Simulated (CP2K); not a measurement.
**GeH2 (SMILES [GeH2]) at revPBE-D3(BJ)/TZV2P-MOLOPT-PBE-GTH (core potential)**

What is the vertical ionisation energy of GeH2 at revPBE-D3(BJ)/TZV2P-MOLOPT-PBE-GTH (core potential)? 

The calculation is run with CP2K 2026.2.

1 further run of the same task is left out (set aside as unsound or not needed). Runs told in other sessions of the task aren't counted.

## (1) The system as given

GeH2 has 3 atoms, charge 0, and is taken as a singlet. SMILES: `[GeH2]`. The coordinates come from a PBE0-D4/def2-TZVP relaxation.

Bond lengths: Ge1–H2 1.595 Å, Ge1–H3 1.594 Å. Angles: H2–Ge1–H3 90.6°.

## (2) The energy at revPBE-D3(BJ)/TZV2P-MOLOPT-PBE-GTH (core potential)

The input, job.inp:

```
&GLOBAL
  PROJECT_NAME job
  RUN_TYPE ENERGY
  PRINT_LEVEL MEDIUM
&END

&FORCE_EVAL
  METHOD QUICKSTEP
  &DFT
    BASIS_SET_FILE_NAME BASIS_MOLOPT_UZH
    POTENTIAL_FILE_NAME POTENTIAL_UZH
    &QS
      METHOD GPW
      EPS_DEFAULT 1.0E-10
    &END
    &MGRID
      CUTOFF 400
      REL_CUTOFF 50
      NGRIDS 4
    &END
    &POISSON
      PERIODIC NONE
      POISSON_SOLVER MULTIPOLE
    &END
    &SCF
      SCF_GUESS ATOMIC
      EPS_SCF 1.0E-06
      MAX_SCF 100
      ADDED_MOS 10
      &DIAGONALIZATION
        ALGORITHM STANDARD
      &END
      &MIXING
        METHOD PULAY_MIXING
        ALPHA 0.3
        NBUFFER 8
      &END
    &END
    &XC
      &XC_FUNCTIONAL
        &PBE
          PARAMETRIZATION REVPBE
        &END
      &END
      &VDW_POTENTIAL
        POTENTIAL_TYPE PAIR_POTENTIAL
        &PAIR_POTENTIAL
          TYPE DFTD3(BJ)
          PARAMETER_FILE_NAME dftd3.dat
          REFERENCE_FUNCTIONAL revPBE
          R_CUTOFF 15
        &END
      &END
    &END
    &PRINT
      &MOMENTS
        PERIODIC F
        REFERENCE COM
        MAX_MOMENT 1
      &END
      &MO ON
        ENERGIES T
        OCCUPATION_NUMBERS T
        NDIGITS 6
        &EACH
          QS_SCF 0
        &END
        ADD_LAST NUMERIC
      &END
      &HIRSHFELD OFF
      &END
    &END
  &END
  &SUBSYS
    &CELL
      ABC 8.4 8.9 7.8
      PERIODIC NONE
    &END
    &COORD
      Ge    -0.570100     0.405100    -0.263700
      H      0.783000     0.743600     0.509000
      H     -0.212900    -1.148700    -0.245300
    &END
    &TOPOLOGY
      &CENTER_COORDINATES
      &END
    &END
    &KIND Ge
      BASIS_SET TZV2P-MOLOPT-PBE-GTH-q4
      POTENTIAL GTH-PBE-q4
    &END
    &KIND H
      BASIS_SET TZV2P-MOLOPT-PBE-GTH-q1
      POTENTIAL GTH-PBE-q1
    &END
  &END
&END
```

Run with:

```bash
$ OMP_NUM_THREADS=1 cp2k.psmp -i job.inp -o job.out
```

Log:

```text
CP2K| version string:                                       CP2K version 2026.2
[...]
 GLOBAL| Method name                                                        CP2K
[...]
 GLOBAL| Run type                                                         ENERGY
[...]
 DFT| Spin restricted Kohn-Sham (RKS) calculation                            RKS
 DFT| Multiplicity                                                             1
[...]
 DFT| Charge                                                                   0
[...]
 FUNCTIONAL| PBE:
[...]
 QS| Method:                                                                 GPW
[...]
 QS| Density cutoff [a.u.]:                                                200.0
[...]
 QS| Relative density cutoff [a.u.]:                                        25.0
[...]
                             - Atoms:                                          3
[...]
                             - Spherical basis functions:                     57
[...]
 Number of electrons:                                                          6
[...]
     1 NoMix/Diag. 0.30E+00    0.5     0.67911785        -4.8446972292 -4.84E+00
[...]
    14 Pulay/Diag. 0.30E+00    0.6     0.00000062        -5.0319179461  4.54E-07
  *** SCF run converged in    14 steps ***
[...]
  Overlap energy of the core charge distribution:               0.00000045770589
  Self energy of the core charge distribution:                -11.16411550639978
  Core Hamiltonian energy:                                      2.84036369970201
  Hartree energy:                                               5.08378846385868
  Exchange-correlation energy:                                 -1.78959826814469
  Dispersion energy:                                           -0.00235679280179
  Total energy:                                                -5.03191794607969
[...]
                     Mulliken Population Analysis
 #  Atom  Element  Kind  Atomic population                           Net charge
       1     Ge       1          3.766989                              0.233011
       2     H        2          1.116287                             -0.116287
       3     H        2          1.116724                             -0.116724
 # Total charge                              6.000000                 -0.000000
[...]
  Dipole moment [Debye]
    X= -0.1177983E+00 Y=  0.9656995E-01 Z= -0.4900757E-01  Total=      0.1600123
 ENERGY| Total FORCE_EVAL ( QS ) energy [hartree]             -5.031917946079687
[...]
```

It took 9.3 s on 1 thread of Arm Neoverse V2, shared host; peak memory 0.84 GiB.

## (3) The doublet cation at the same level

The input, calc.inp:

```
&GLOBAL
  PROJECT calc
  RUN_TYPE ENERGY
  PRINT_LEVEL MEDIUM
&END GLOBAL

&FORCE_EVAL
  METHOD QUICKSTEP
  &DFT
    BASIS_SET_FILE_NAME BASIS_MOLOPT_UZH
    POTENTIAL_FILE_NAME POTENTIAL_UZH
    CHARGE 1
    MULTIPLICITY 2
    UNRESTRICTED_KOHN_SHAM T
    &QS
      METHOD GPW
      EPS_DEFAULT 1.0E-10
    &END QS
    &MGRID
      CUTOFF 400
      REL_CUTOFF 50
      NGRIDS 4
    &END MGRID
    # cluster boundary conditions
    &POISSON
      PERIODIC NONE
      POISSON_SOLVER MULTIPOLE
    &END POISSON
    # SCF settings
    &SCF
      SCF_GUESS ATOMIC
      EPS_SCF 1.0E-05
      MAX_SCF 40
      &OT
        MINIMIZER DIIS
        PRECONDITIONER FULL_ALL
      &END OT
      &OUTER_SCF
        EPS_SCF 1.0E-05
        MAX_SCF 2
      &END OUTER_SCF
    &END SCF
    # functional
    &XC
      &XC_FUNCTIONAL
        &PBE
          PARAMETRIZATION REVPBE
        &END PBE
      &END XC_FUNCTIONAL
      &VDW_POTENTIAL
        POTENTIAL_TYPE PAIR_POTENTIAL
        &PAIR_POTENTIAL
          TYPE DFTD3(BJ)
          PARAMETER_FILE_NAME dftd3.dat
          REFERENCE_FUNCTIONAL revPBE
          R_CUTOFF 15
        &END PAIR_POTENTIAL
      &END VDW_POTENTIAL
    &END XC
    # extra output
    &PRINT
      &MOMENTS
        PERIODIC F
        REFERENCE COM
        MAX_MOMENT 1
      &END MOMENTS
      &MO_CUBES
        NLUMO 2
        NHOMO -1
        WRITE_CUBE F
      &END MO_CUBES
      &HIRSHFELD OFF
      &END HIRSHFELD
    &END PRINT
  &END DFT
  # structure
  &SUBSYS
    &CELL
      ABC 8.4 8.9 7.8
      PERIODIC NONE
    &END CELL
    &COORD
      UNIT bohr
      Ge    -1.0773329     0.7655281    -0.4983208
      H      1.4796556     1.4052003     0.9618706
      H     -0.4023227    -2.1707284    -0.4635498
    &END COORD
    &TOPOLOGY
      &CENTER_COORDINATES
      &END CENTER_COORDINATES
    &END TOPOLOGY
    &KIND Ge
      BASIS_SET TZV2P-MOLOPT-PBE-GTH-q4
      POTENTIAL GTH-PBE-q4
    &END KIND
    &KIND H
      BASIS_SET TZV2P-MOLOPT-PBE-GTH-q1
      POTENTIAL GTH-PBE-q1
    &END KIND
  &END SUBSYS
&END FORCE_EVAL
```

Run with:

```bash
$ OMP_NUM_THREADS=1 cp2k.psmp calc.inp > calc.out
```

Log:

```text
CP2K| version string:                                       CP2K version 2026.2
[...]
 GLOBAL| Method name                                                        CP2K
[...]
 GLOBAL| Run type                                                         ENERGY
[...]
 DFT| Spin unrestricted (spin-polarized) Kohn-Sham calculation               UKS
 DFT| Multiplicity                                                             2
[...]
 DFT| Charge                                                                   1
[...]
 FUNCTIONAL| PBE:
[...]
 QS| Method:                                                                 GPW
[...]
 QS| Density cutoff [a.u.]:                                                200.0
[...]
 QS| Relative density cutoff [a.u.]:                                        25.0
[...]
                             - Atoms:                                          3
[...]
                             - Spherical basis functions:                     57
[...]
 Number of electrons:                                                          3
[...]
     1 OT DIIS     0.15E+00    0.9     0.07469764        -4.1167474170 -4.12E+00
[...]
    19 OT DIIS     0.15E+00    0.9     0.00000721        -4.6885807183 -2.20E-08
  *** SCF run converged in    19 steps ***
[...]
  Overlap energy of the core charge distribution:               0.00000045770569
  Self energy of the core charge distribution:                -11.16411550639978
  Core Hamiltonian energy:                                      2.59133596823438
  Hartree energy:                                               5.41816548112857
  Exchange-correlation energy:                                 -1.53161032615266
  Dispersion energy:                                           -0.00235679280878
  Total energy:                                                -4.68858071829258
[...]
                     Mulliken Population Analysis
 #  Atom  Element  Kind  Atomic population (alpha,beta) Net charge  Spin moment
       1     Ge       1         1.801170     1.188556     1.010274     0.612614
       2     H        2         0.598877     0.407115    -0.005992     0.191762
       3     H        2         0.599953     0.404329    -0.004282     0.195624
 # Total charge and spin        3.000000     2.000000     1.000000     1.000000
[...]
  Dipole moment [Debye]
    X=  0.1736508E+00 Y= -0.1157554E+00 Z=  0.8024259E-01  Total=      0.2235907
[...]
 HOMO - LUMO gap [eV] :    2.102180
 ENERGY| Total FORCE_EVAL ( QS ) energy [hartree]             -4.688580718292578
[...]
```

It took 20 s on 1 thread of Arm Neoverse V2, shared host; peak memory 0.66 GiB.

## (4) Results

At revPBE-D3(BJ)/TZV2P-MOLOPT-PBE-GTH (core potential):

| quantity | value |
| --- | --- |
| singlet GeH2: total energy | -5.03192 Eh |
| singlet GeH2: dipole moment | 0.16 D |
| singlet GeH2: HOMO energy | -5.85 eV |
| singlet GeH2: LUMO energy | -3.74 eV |
| singlet GeH2: HOMO–LUMO gap | 2.11 eV |
| singlet GeH2: dispersion energy | -6.19 kJ/mol |
| doublet cation: total energy | -4.68858 Eh |
| doublet cation: HOMO energy (highest over α and β) | -14.51 eV |
| doublet cation: LUMO energy (lowest over α and β) | -12.68 eV |
| doublet cation: dispersion energy | -6.19 kJ/mol |
| doublet cation: ⟨S²⟩ | 0.754 |
| vertical ionisation energy (to the doublet cation) | 9.343 eV |

The vertical ionisation energy comes to 9.34 eV (215 kcal/mol). The negative HOMO energy of the first species, 5.85 eV, lies 3.49 eV below that difference.
